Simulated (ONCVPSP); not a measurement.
**Pseudopotential generation for F: ONCV, PBE**

Aim: build the potential from the settings below, then test how well it stands in for the atom: other configurations, scattering, ghost states and the plane-wave cutoff that it needs.

The numbers are computed with ONCVPSP 4.0.1.1 (patched build) (PBE, scalar-relativistic, spin-unpolarised reference atom).

## 1. The atom and the settings

The settings as typed:

```json
{
  "element": "fluorine (F, Z = 9)",
  "type": "optimised norm-conserving Vanderbilt (ONCV)",
  "frozen core": "[He]",
  "valence charge": "7",
  "reference configuration": "2s2 2p3 (charge +2)",
  "partial waves": "2s: rc 0.65 bohr, ncon 4, nbas 8, qcut 9.1 1/bohr, 2 projectors, debl 1.2 Ha; 2p: rc 1.20 bohr, ncon 4, nbas 8, qcut 12.7 1/bohr, 2 projectors, debl 3.2 Ha; d scattering state at 0.28 Ha: rc 1.05 bohr, ncon 3, nbas 6, qcut 9.9 1/bohr, 2 projectors, debl 1.6 Ha",
  "local potential": "polynomial inside 0.55 bohr (lpopt 5, dvloc0 1 Ha)",
  "core correction": "Teter function, fcfact 4.25, rcfact 1.15"
}
```

The outer shells as boxes (Hund's rule for the drawing; the calculation is spin-unpolarised):

```
[He] core
2s [↑↓]
2p [↑ ][↑ ][↑ ]
```

An earlier all-electron run gives the scale for the radii.

All-electron outer shells of the reference configuration (PBE, scalar-relativistic, ld1.x):

| shell | level (eV) | outermost node (bohr) | outermost maximum (bohr) |
| --- | --- | --- | --- |
| 1s | -710.26 | – | 0.11 |
| 2s | -67.99 | 0.24 | 0.73 |
| 2p | -49.00 | – | 0.66 |

## 2. Generating the potential

F.dat reads:

```
# ATOM AND REFERENCE CONFIGURATION
# atsym  z   nc   nv     iexc    psfile
  F 9.00    1    2        4      upf
#
#   n    l    f
    1    0    2.00
    2    0    2.00
    2    1    3.00
#
# PSEUDOPOTENTIAL AND OPTIMIZATION
# lmax
    2
#
#   l,   rc,      ep,       ncon, nbas, qcut
    0    0.65    0.00    4    8    9.10
    1    1.20    0.00    4    8   12.70
    2    1.05    0.28    3    6    9.90
#
# LOCAL POTENTIAL
# lloc, lpopt,  rc(5),   dvloc0
    4    5    0.55    1.00
#
# VANDERBILT-KLEINMAN-BYLANDER PROJECTORs
# l, nproj, debl
    0    2    1.20
    1    2    3.20
    2    2    1.60
#
# MODEL CORE CHARGE
# icmod, fcfact, rcfact
    3    4.25    1.15
#
# LOG DERIVATIVE ANALYSIS
# epsh1, epsh2, depsh
   -4.00    5.00    0.02
#
# OUTPUT GRID
# rlmax, drl
    6.00    0.01
#
# TEST CONFIGURATIONS
# ncnf
    4
# nvcnf
#   n    l    f
    2
    2    0    2.00
    2    1    5.00
#
    2
    2    0    2.00
    2    1    4.00
#
    2
    2    0    2.00
    2    1    2.00
#
    2
    2    0    1.00
    2    1    6.00
#
```

Run with:

```sh
$ oncvpsp.x < F.dat > F.out
```

The output, F.out (without the consistency checks and plot data):

```text
ONCVPSP  (Optimized Norm-Conservinng Vanderbilt PSeudopotential)
scalar-relativistic version 4.0.1.1, modified

#   n    l    f        energy (Ha)
    1    0    2.00    -2.6101457E+01
    2    0    2.00    -2.4986589E+00
    2    1    3.00    -1.8008314E+00

Reference configufation results
  iterations    22
  all-electron total energy (Ha)   -9.76211871D+01

Begin loop to  construct optimized pseudo wave functions
and semi-local pseudopoentials for all angular momenta

WARNING wellstate: negative energy specified for n= 3 l=  0
WARNING scattering state with energy  0.25000000
WARNING will be used for the first projector

   Wellstate for l =  0  n =  4
     eigenvalue =   0.2500
     asymptotic potential =   0.7500
     half-point radius =  4.0733

Calculating optimized projector #   1

 for l=   0

    Fraction of norm inside rc  0.259516
    Optimizing pswf for qcut=   9.12 a_B^-1,  ecut=  41.63 Ha
    Residual kinetic energy error=  7.00D-03 Ha

    Energy error per electron        Cutoff
         Ha          eV             Ha
         0.01000     0.27211       38.80
         0.00100     0.02721      120.99
         0.00010     0.00272      369.50
         0.00001     0.00027      430.22

Calculating optimized projector #   2

 for l=   0

    Fraction of norm inside rc  0.019973
    Optimizing pswf for qcut=   9.12 a_B^-1,  ecut=  41.63 Ha
    Residual kinetic energy error=  9.63D-04 Ha

    Energy error per electron        Cutoff
         Ha          eV             Ha
         0.01000     0.27211       20.74
         0.00100     0.02721       41.45
         0.00010     0.00272      282.54
         0.00001     0.00027      540.92

   Wellstate for l =  1  n =  4
     eigenvalue =   1.3992
     asymptotic potential =   1.8992
     half-point radius =  2.6663

Calculating optimized projector #   1

 for l=   1

    Fraction of norm inside rc  0.788018
    Optimizing pswf for qcut=  12.70 a_B^-1,  ecut=  80.65 Ha
    Residual kinetic energy error=  1.09D-07 Ha

    Energy error per electron        Cutoff
         Ha          eV             Ha
         0.01000     0.27211       40.97
         0.00100     0.02721       52.29
         0.00010     0.00272       61.41
         0.00001     0.00027       68.99

Calculating optimized projector #   2

 for l=   1

    Fraction of norm inside rc  0.052462
    Optimizing pswf for qcut=  12.70 a_B^-1,  ecut=  80.65 Ha
    Residual kinetic energy error=  3.07D-07 Ha

    Energy error per electron        Cutoff
         Ha          eV             Ha
         0.01000     0.27211       35.70
         0.00100     0.02721       49.78
         0.00010     0.00272       60.93
         0.00001     0.00027       69.89

   Wellstate for l =  2  n =  4
     eigenvalue =   0.2800
     asymptotic potential =   0.7800
     half-point radius =  5.2395

   Wellstate for l =  2  n =  4
     eigenvalue =   1.8800
     asymptotic potential =   2.3800
     half-point radius =  2.3715

Calculating optimized projector #   1

 for l=   2

    Fraction of norm inside rc  0.020940
    Optimizing pswf for qcut=   9.91 a_B^-1,  ecut=  49.15 Ha
    Residual kinetic energy error=  2.03D-06 Ha

    Energy error per electron        Cutoff
         Ha          eV             Ha
         0.01000     0.27211        9.17
         0.00100     0.02721       20.14
         0.00010     0.00272       32.29
         0.00001     0.00027       42.57

Calculating optimized projector #   2

 for l=   2

    Fraction of norm inside rc  0.073936
    Optimizing pswf for qcut=   9.91 a_B^-1,  ecut=  49.15 Ha
    Residual kinetic energy error=  1.71D-05 Ha

    Energy error per electron        Cutoff
         Ha          eV             Ha
         0.01000     0.27211       18.27
         0.00100     0.02721       31.09
         0.00010     0.00272       42.13
         0.00001     0.00027       51.92

Construct Vanderbilt / Kleinmman-Bylander projectors

B matrix Hermiticity error, ll=   0
   1   2   -1.2157E-04

  Orthonormal projector coefficients  5.5816E+01  1.1204E+01

B matrix Hermiticity error, ll=   1
   1   2   -1.5403E-04

  Orthonormal projector coefficients -3.3861E+00 -1.5452E+00

B matrix Hermiticity error, ll=   2
   1   2   -1.4905E-05

  Orthonormal projector coefficients -4.5282E+00 -2.5026E+00

Model core correction analysis
  based on d2Exc/dn_idn_j

d2excae - all-electron derivatives

   -7.195837D-02   -6.502698D-02
   -6.503031D-02   -6.719132D-02

d2excps - pseudofunction derivatives with no core correction

   -6.958515D-02   -6.857356D-02
   -6.857391D-02   -7.109757D-02

rms 2nd derivative error    3.392135E-03

rmatch, rhocmatch    0.3316   17.3715

Teter function model core charge with specified parameters

d2excps - pseudofunction derivatives with core correction

   -6.960721D-02   -6.881095D-02
   -6.881130D-02   -7.188539D-02

rms 2nd derivative error    3.747554E-03

Pseudoatom total energy  -21.926985

Diagnostic tests using Vanderbilt-Kleinman-Bylander pseudopotentials
  1 or more projectors used as specified by nproj input data

   l    rcore       rmatch      e in        delta e   norm test  slope test

   0   0.6518857   0.6716784  -2.4986589  -0.0000340   1.0000776   0.9999902
   0   0.6518857   0.6716784   0.2500000   0.0000820   1.0003181   1.0003181

   1   1.2071562   1.2438081  -1.8008314  -0.0000097   1.0000583   1.0000774
   1   1.2071562   1.2438081   1.3991686   0.0000393   1.0001591   1.0001591

   2   1.0519859   1.0839265   0.2800000  -0.0000282   1.0000926   1.0000926
   2   1.0519859   1.0839265   1.8800000   0.0000011   1.0001427   1.0001427

 Testing for bound ghosts
   n   l    E NL Schr. Eq   E Basis Diag.   E Cutoff

   1   0       -2.498693       -2.382579    612.31

   2   1       -1.800841       -1.799977    207.61

   3   2       -0.281759        0.212678    163.70

 Testing for highly-localized positive-energy ghosts
       l    <radius>/rc     E Basis Diag.   E Cutoff

Test configuration 0

   n   l     f        eae           eps        diff
   1   0  2.0000  -26.10145694
   2   0  2.0000   -2.49865894   -2.49869292   -3.40D-05
   2   1  3.0000   -1.80083139   -1.80084114   -9.75D-06

    Total energies and differences
      AE_ref= -9.76211871D+01  AE_tst= -9.76211871D+01  dif=  0.00D+00
      PS_ref= -2.19269846D+01  PS_tst= -2.19269846D+01  dif= -7.11D-15
      PSP excitation error=  7.11D-15

Test configuration 1

   n   l     f        eae           eps        diff
   1   0  2.0000  -24.37853201
   2   0  2.0000   -1.09878951   -1.09648496    2.30D-03
   2   1  5.0000   -0.40834358   -0.40983162   -1.49D-03

    Total energies and differences
      AE_ref= -9.76211871D+01  AE_tst= -9.97443626D+01  dif= -2.12D+00
      PS_ref= -2.19269846D+01  PS_tst= -2.40538236D+01  dif= -2.13D+00
      PSP excitation error=  3.66D-03

Test configuration 2

   n   l     f        eae           eps        diff
   1   0  2.0000  -25.14104769
   2   0  2.0000   -1.74146106   -1.74087644    5.85D-04
   2   1  4.0000   -1.04032161   -1.04260049   -2.28D-03

    Total energies and differences
      AE_ref= -9.76211871D+01  AE_tst= -9.90317940D+01  dif= -1.41D+00
      PS_ref= -2.19269846D+01  PS_tst= -2.33391841D+01  dif= -1.41D+00
      PSP excitation error=  1.59D-03

Test configuration 3

   n   l     f        eae           eps        diff
   1   0  2.0000  -27.24451375
   2   0  2.0000   -3.35182559   -3.34933643    2.49D-03
   2   1  2.0000   -2.67390524   -2.66496916    8.94D-03

    Total energies and differences
      AE_ref= -9.76211871D+01  AE_tst= -9.53928083D+01  dif=  2.23D+00
      PS_ref= -2.19269846D+01  PS_tst= -1.97022310D+01  dif=  2.22D+00
      PSP excitation error=  3.63D-03

Test configuration 4

   n   l     f        eae           eps        diff
   1   0  2.0000  -24.40167746
   2   0  1.0000   -1.11640207   -1.11315166    3.25D-03
   2   1  6.0000   -0.42409330   -0.42579929   -1.71D-03

    Total energies and differences
      AE_ref= -9.76211871D+01  AE_tst= -9.90529817D+01  dif= -1.43D+00
      PS_ref= -2.19269846D+01  PS_tst= -2.33668114D+01  dif= -1.44D+00
      PSP excitation error=  8.03D-03
```

Run time: 4.7 s. Hardware: 1 thread of Neoverse-N1, shared host.

The projector energies used in the s channel were -2.499, 0.250 Ha; the program set a typed value aside.

Partial waves on a coarse radial grid (AE all-electron, PS pseudo):

| r (bohr) | 2p AE | 2p PS | 2s AE | 2s PS |
| --- | --- | --- | --- | --- |
| 0.060 | 0.0697 | 0.0306 | -0.4499 | 0.0728 |
| 0.120 | 0.2166 | 0.1179 | -0.4579 | 0.1492 |
| 0.180 | 0.3839 | 0.2498 | -0.2693 | 0.2379 |
| 0.240 | 0.5434 | 0.4089 | -0.0110 | 0.3435 |
| 0.300 | 0.6818 | 0.5758 | 0.2519 | 0.4605 |
| 0.360 | 0.7949 | 0.7325 | 0.4880 | 0.5836 |
| 0.420 | 0.8822 | 0.8645 | 0.6842 | 0.7122 |
| 0.480 | 0.9454 | 0.9635 | 0.8375 | 0.8397 |
| 0.540 | 0.9865 | 1.0270 | 0.9495 | 0.9483 |
| 0.600 | 1.0083 | 1.0578 | 1.0244 | 1.0242 |
| 0.660 | 1.0138 | 1.0611 | 1.0673 | 1.0672 |
| 0.720 | 1.0060 | 1.0447 | 1.0839 | 1.0838 |
| 0.780 | 0.9876 | 1.0151 | 1.0795 | 1.0794 |
| 0.840 | 0.9610 | 0.9780 | 1.0587 | 1.0586 |
| 0.900 | 0.9281 | 0.9371 | 1.0255 | 1.0254 |
| 0.960 | 0.8907 | 0.8946 | 0.9834 | 0.9833 |
| 1.020 | 0.8502 | 0.8515 | 0.9350 | 0.9350 |
| 1.080 | 0.8078 | 0.8080 | 0.8828 | 0.8827 |
| 1.140 | 0.7644 | 0.7644 | 0.8285 | 0.8284 |
| 1.200 | 0.7208 | 0.7207 | 0.7734 | 0.7734 |
| 1.260 | 0.6775 | 0.6775 | 0.7188 | 0.7188 |
| 1.320 | 0.6351 | 0.6351 | 0.6655 | 0.6654 |
| 1.380 | 0.5939 | 0.5939 | 0.6139 | 0.6139 |
| 1.440 | 0.5542 | 0.5542 | 0.5647 | 0.5646 |
| 1.500 | 0.5161 | 0.5161 | 0.5180 | 0.5180 |
| 1.560 | 0.4799 | 0.4798 | 0.4740 | 0.4740 |

Densities times 4π (e/bohr³); a dash where the program caps the true core:

```csv
r (bohr),pseudo valence,true core,model core
0.060,3.719,–,68.25
0.180,9.265,–,35.92
0.300,15.76,29.58,9.075
0.420,18.46,4.028,0.812
0.540,17.02,0.5726,0.005211
0.660,12.99,0.08311,0.001275
0.780,8.913,0.01233,1.513e-05
0.900,5.85,0.001854,2.124e-05
1.020,3.771,0.0002824,7.135e-06
1.140,2.405,4.373e-05,0
1.260,1.519,6.873e-06,0
1.380,0.9517,1.063e-06,0
1.500,0.5938,1.847e-07,0
```

## 3. The configuration tests of the same run

Excitation and ionisation energies from 2s2 2p3, with the error of the potential.

| valence configuration | charge | ΔE all-electron (eV) | error AE − PS (meV) |
| --- | --- | --- | --- |
| 2s2 2p5 | 0 | -57.775 | +100 |
| 2s2 2p4 | +1 | -38.385 | +43 |
| 2s2 2p2 | +3 | 60.637 | +99 |
| 2s1 2p6 | 0 | -38.961 | +219 |

## 4. Logarithmic derivatives

Taken from the files of the generation run. The phase is arctan(r·R′/R) of the radial function R, unwrapped, with energies in Ha. A pole is an energy at which the radial function vanishes at the test radius. The pseudo phase is shifted by a multiple of π to meet the all-electron one at the reference energy. Levels narrower than the energy grid can be missing from the poles. The last column is the largest difference on the grid between −0.5 and +0.5 Ha.

| channel | radius (bohr) | reference (Ha) | poles AE | poles PS | window around the reference with phases within 0.05 rad (Ha) | largest difference near zero (rad) |
| --- | --- | --- | --- | --- | --- | --- |
| s | 0.66 | -2.50 | none | none | the whole range | 0.000 |
| p | 1.22 | -1.80 | -0.68 | -0.68 | the whole range | 0.000 |
| d | 1.06 | 0.28 | none | none | the whole range | 0.000 |

Phases (rad) along the scan:

```csv
E (Ha),d AE,d PS,p AE,p PS
-3.98,1.124,1.124,0.872,0.872
-3.50,1.091,1.091,0.666,0.666
-3.02,1.051,1.051,0.276,0.276
-2.54,1.003,1.003,-0.373,-0.373
-2.06,0.943,0.943,-0.953,-0.953
-1.58,0.867,0.867,-1.277,-1.277
-1.10,0.768,0.768,-1.460,-1.460
-0.62,0.637,0.637,-1.583,-1.583
-0.14,0.463,0.463,-1.680,-1.680
0.34,0.236,0.236,-1.770,-1.770
0.82,-0.040,-0.040,-1.865,-1.865
1.30,-0.333,-0.333,-1.982,-1.982
1.78,-0.599,-0.599,-2.144,-2.144
2.26,-0.813,-0.813,-2.395,-2.395
2.74,-0.976,-0.976,-2.801,-2.800
3.22,-1.099,-1.099,-3.338,-3.337
3.70,-1.194,-1.194,-3.791,-3.790
4.18,-1.267,-1.267,-4.073,-4.072
4.66,-1.327,-1.327,-4.244,-4.244
```

## 5. Plane-wave cutoff and ghosts

From the same output: the cutoffs (Ha) at which the residual kinetic energy of the hardest occupied pseudo-wave falls to 1 and 0.1 mHa per electron are 121 Ha and 370 Ha.

The program's own ghost test: no bound ghost flagged; no localised positive-energy state flagged.

Cutoff (Ha) at which the first wave of each channel reaches a given error (Ha per electron):

```csv
error,s,p,d
1.0e-02,38.8,41.0,9.2
3.2e-03,49.8,46.7,14.1
1.0e-03,121.0,52.3,20.1
3.2e-04,313.2,57.0,26.4
1.0e-04,369.5,61.4,32.3
3.2e-05,403.3,65.5,37.8
1.0e-05,430.2,69.0,42.6
```

## 6. What came out

```
                                                quantity                  value
  cutoffs for 1 and 0.1 mHa per electron, occupied waves      121 Ha and 370 Ha
                                            bound ghosts             none found
                                          GHOST(+) flags     none at low energy
                            largest test error (AE − PS)  +219 meV, for 2s1 2p6
largest phase difference near zero energy, channels read              0.000 rad
 rms error of d²Exc/dn², without and with the model core      3.39 and 3.75 mHa
                 projector energies reset by the program    s: -2.499, 0.250 Ha
```

**Reading.** The worst unpolarised test, 2s1 2p6, is off by 219 meV on 39.0 eV; by total energies transferability rates as poor. By its cutoff, 121 Ha for the looser tolerance, it is very hard. The tighter tolerance needs 370 Ha, and converged work needs a cutoff nearer that. At the looser tolerance the 2s wave is the slowest; 2p needs 52 Ha. It is free of bound ghosts as far as tested. Near zero energy the phases of the channels with partial waves agree within 0.001 rad. All of this concerns the isolated atom, not yet a solid.
